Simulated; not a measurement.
# RaS (CsCl type): response to moved atoms and strain

Aim: move atoms of RaS (CsCl type) or strain its cell, and read the forces, the stress and the rise in energy. This structure was made by substitution into a known type, so it needn't be the compound's stable form.

Computed with an electronic-structure code (DFT PBE with spin–orbit coupling, plane waves, PAW, unless a step's input says otherwise).

## (1) The structure to begin with

The structure is cubic, space group Pm-3m (No. 221). The conventional cell has a = 3.943 Å, b = 3.943 Å, c = 3.943 Å, α = 90.00°, β = 90.00°, γ = 90.00°. Ra (site symmetry m-3m) is surrounded by 8 S at 3.41 Å. S (site symmetry m-3m) has 8 Ra at 3.41 Å as nearest neighbours.

Coordinates:

```
CELL_PARAMETERS angstrom
3.94274 0.00000 0.00000
0.00000 3.94274 0.00000
0.00000 0.00000 3.94274
ATOMIC_POSITIONS crystal
Ra 0.00000 0.00000 0.00000
S 0.50000 0.50000 0.50000
```

An earlier run at PBE with spin–orbit coupling left this cell at 30.645 Å³/atom and 0.00 GPa (6×6×6 mesh).

The changes: atom 2 (S) moved 0.08 Å along y; strain e5 = +0.01, atoms carried along.

## (2) Atom 2 (S) moved 0.08 Å along y

Contents of input.yaml:

```yaml
crystal:
  lattice:
    - [3.9427352906, 0.0, 0.0]
    - [0.0, 3.9427352906, 0.0]
    - [0.0, 0.0, 3.9427352906]
  atoms:
    - { symbol: Ra, position: [0.0, 0.0, 0.0] }
    - { symbol: S, position: [0.5, 0.5202904821, 0.5] }
basis:
  ecutwfc: 600
  ecutrho_ratio: 5
kpoints:
  mp_grid: { grid: [6, 6, 6] }
hamiltonian:
  xc: pbe
scf:
  occupations: { method: gaussian, width: 0.05 }
output:
  forces: true
  stress: true
  eigenvalues: true
  populations: true
magnetization:
  noncollinear: true
  spin_orbit: true
```

The program printed (excerpt; [...] marks lines left out):

```text
Warning: RAYON_NUM_THREADS=4 ignored (pool sized by the plan → 4); use --threads N
[...]
Pseudopotentials: kind: paw_fr
Pseudopotential: Ra, paw, valence charge 20, recommended cutoff 540 eV (normal), Ra.paw
Pseudopotential: S, paw_fr, valence charge 6, recommended cutoff 420 eV (normal), S.paw#standard-fr
Functional definition: PBE
[...]
non-collinear run that drives no moment, with spin-orbit: no starting moment large enough to seed its density (crystal.atoms[].spin), no starting occupations that ask for one, no magnetisation constraint and no magnetic field, so the semilocal B_xc is pinned to zero
Crystal: 2 atoms, lattice volume = 61.290 Å³
Basis set: ecut = 600 eV, 2103 PW (Γ), exchange–correlation on 72×72×72 points (8 copies of the dense FFT grid, shifted against one another)
Bands: 34, of which v1, the nominal top of the filled ones, is band 26 counted from 1 (25 counted from 0)
Symmetry: 8 space group operations + 8 with time reversal
Magnetic group: BNS 99.164 (UNI 824), of the structure as read, at distance tolerance 3.9e-5 Å
k-points: 40 of 216 (time reversal used)
Projection manifold: j_resolved (fully-relativistic pseudo-atomic orbitals)
[...]
SCF iter   1: F=—  HF=-16268.600715 eV  |F-HF|=—  |Δ(HF+E_count)|=         —  Δρ=2.26e-2  dr2=4.23e-1  dr2_m=0.00e0 (ungated)  ethr=3.10e-3  |M|=0.00e0 ∫|m|=0.00e0 μB  |m|>n=0.0e0 m-floor=0.0e0 τ_xc=0.0e0  β_m=0.30  ⟨swp⟩=10.4  Hψ=8397  notcnv=0  defer=8
[...]
spin=Noncollinear: Resta preconditioning applied to the charge; magnetization (m_x, m_y, m_z) channels mix plain (no charge-response kernel on spin).
[...]
SCF iter   7: F=-16268.514775 eV  HF=-16268.514775 eV  |F-HF|=2.35e-8  |Δ(HF+E_count)|=   1.89e-6  Δρ=7.86e-6  dr2=3.36e-8  dr2_m=0.00e0 (ungated)  ethr=3.85e-10  |M|=0.00e0 ∫|m|=0.00e0 μB  |m|>n=0.0e0 m-floor=0.0e0 τ_xc=0.0e0  ⟨swp⟩=12.9  Hψ=8204  notcnv=0
[...]
SCF converged after 7 iterations
Magnetization: |M| = 0.0000 μB,  M = (+0.0000, +0.0000, +0.0000) μB
Absolute magnetization: 0.0000 μB (∫|m|)
  site 0: m = (+0.0000, +0.0000, +0.0000) μB, |m| = 0.0000 μB  (R = 1.39 Å)
  site 1: m = (+0.0000, +0.0000, +0.0000) μB, |m| = 0.0000 μB  (R = 1.39 Å)
Free energy (F): -16268.514775 eV
[...]
E sigma→0 (E₀):  -16268.514775 eV
Fermi energy:    10.508902 eV
[...]
--- Forces (eV/Å), atoms counted from 1 ---
  atom   1  Ra    -0.00000000     0.07556360     0.00000000
  atom   2  S     -0.00000000    -0.07551001     0.00000000
[...]
--- Stress (GPa, compression-positive) ---
        0.064453       0.000000       0.000000
        0.000000       0.069144       0.000000
        0.000000       0.000000       0.064453
  P = ⅓ Tr σ = 0.0660 GPa (0.660 kbar)
--- Band table (eV; the first three rows and the last of 40) ---
[...]
--- Löwdin populations: 2 sites ---
  site symbol       q [e]
     0     Ra     18.3924
     1      S      7.3041
  spilling = 0.011676 (of n_electrons = 26.000000)
```

Run time: 19 s. Hardware: 4 threads of an Arm CPU, shared host; peak memory 1.1 GiB.

Result: volume 30.645 Å³/atom, pressure 0.07 GPa, gap on the mesh 1.80 eV.

Forces on the atoms, as numbers:

```tsv
atom	x (eV/Å)	y (eV/Å)	z (eV/Å)
Ra1	0.000	0.076	0.000
S2	0.000	-0.076	0.000
```

## (3) Strain e5 = +0.01, atoms carried along

Edit input.yaml of step 2 so:

```diff
@@ -2,8 +2,8 @@
   lattice:
-    - [3.9427352906, 0.0, 0.0]
+    - [3.9427352906, 0.0, 0.0197136765]
     - [0.0, 3.9427352906, 0.0]
-    - [0.0, 0.0, 3.9427352906]
+    - [0.0197136765, 0.0, 3.9427352906]
   atoms:
     - { symbol: Ra, position: [0.0, 0.0, 0.0] }
-    - { symbol: S, position: [0.5, 0.5202904821, 0.5] }
+    - { symbol: S, position: [0.5, 0.5, 0.5] }
 basis:
```

The program printed (excerpt; [...] marks lines left out):

```text
Warning: RAYON_NUM_THREADS=4 ignored (pool sized by the plan → 4); use --threads N
[...]
[... 4 set-up lines as earlier in the session ...]
[...]
non-collinear run that drives no moment, with spin-orbit: no starting moment large enough to seed its density (crystal.atoms[].spin), no starting occupations that ask for one, no magnetisation constraint and no magnetic field, so the semilocal B_xc is pinned to zero
Crystal: 2 atoms, lattice volume = 61.289 Å³
Basis set: ecut = 600 eV, 2055 PW (Γ), exchange–correlation on 72×72×72 points (8 copies of the dense FFT grid, shifted against one another)
Bands: 34, of which v1, the nominal top of the filled ones, is band 26 counted from 1 (25 counted from 0)
[...]
SCF converged after 7 iterations
Magnetization: |M| = 0.0000 μB,  M = (+0.0000, +0.0000, +0.0000) μB
Absolute magnetization: 0.0000 μB (∫|m|)
  site 0: m = (+0.0000, +0.0000, +0.0000) μB, |m| = 0.0000 μB  (R = 1.40 Å)
  site 1: m = (+0.0000, +0.0000, +0.0000) μB, |m| = 0.0000 μB  (R = 1.40 Å)
Free energy (F): -16268.517574 eV
[...]
E sigma→0 (E₀):  -16268.517574 eV
Fermi energy:    10.513717 eV
[...]
--- Forces (eV/Å), atoms counted from 1 ---
  atom   1  Ra    -0.00000000    -0.00000000     0.00000000
  atom   2  S      0.00000000    -0.00000000     0.00000000
[...]
--- Stress (GPa, compression-positive) ---
        0.005918      -0.000000      -0.100844
       -0.000000       0.006650       0.000000
       -0.100844       0.000000       0.005918
  P = ⅓ Tr σ = 0.0062 GPa (0.062 kbar)
--- Band table (eV; the first three rows and the last of 52) ---
[...]
--- Löwdin populations: 2 sites ---
  site symbol       q [e]
     0     Ra     18.3927
     1      S      7.3042
  spilling = 0.011656 (of n_electrons = 26.000000)
```

Run time: 19 s. Hardware: 4 threads of an Arm CPU, shared host; peak memory 1.1 GiB.

Result: volume 30.644 Å³/atom, pressure 0.01 GPa, gap on the mesh 1.79 eV.

## (4) Results

| change | change of free energy (meV/atom) | largest force (eV/Å) | largest change of stress (GPa) |
| --- | --- | --- | --- |
| atom 2 (S) moved 0.08 Å along y | 1.50 | 0.076 | 0.07 |
| strain e5 = +0.01, atoms carried along | 0.10 | 0.000 | 0.10 |

Moving atom 2 by 0.08 Å meets a restoring force of 0.076 eV/Å along the move, a force constant of about 0.9 eV/Å². No change lowers the energy by more than 0.5 meV/atom; other distortions weren't tried.
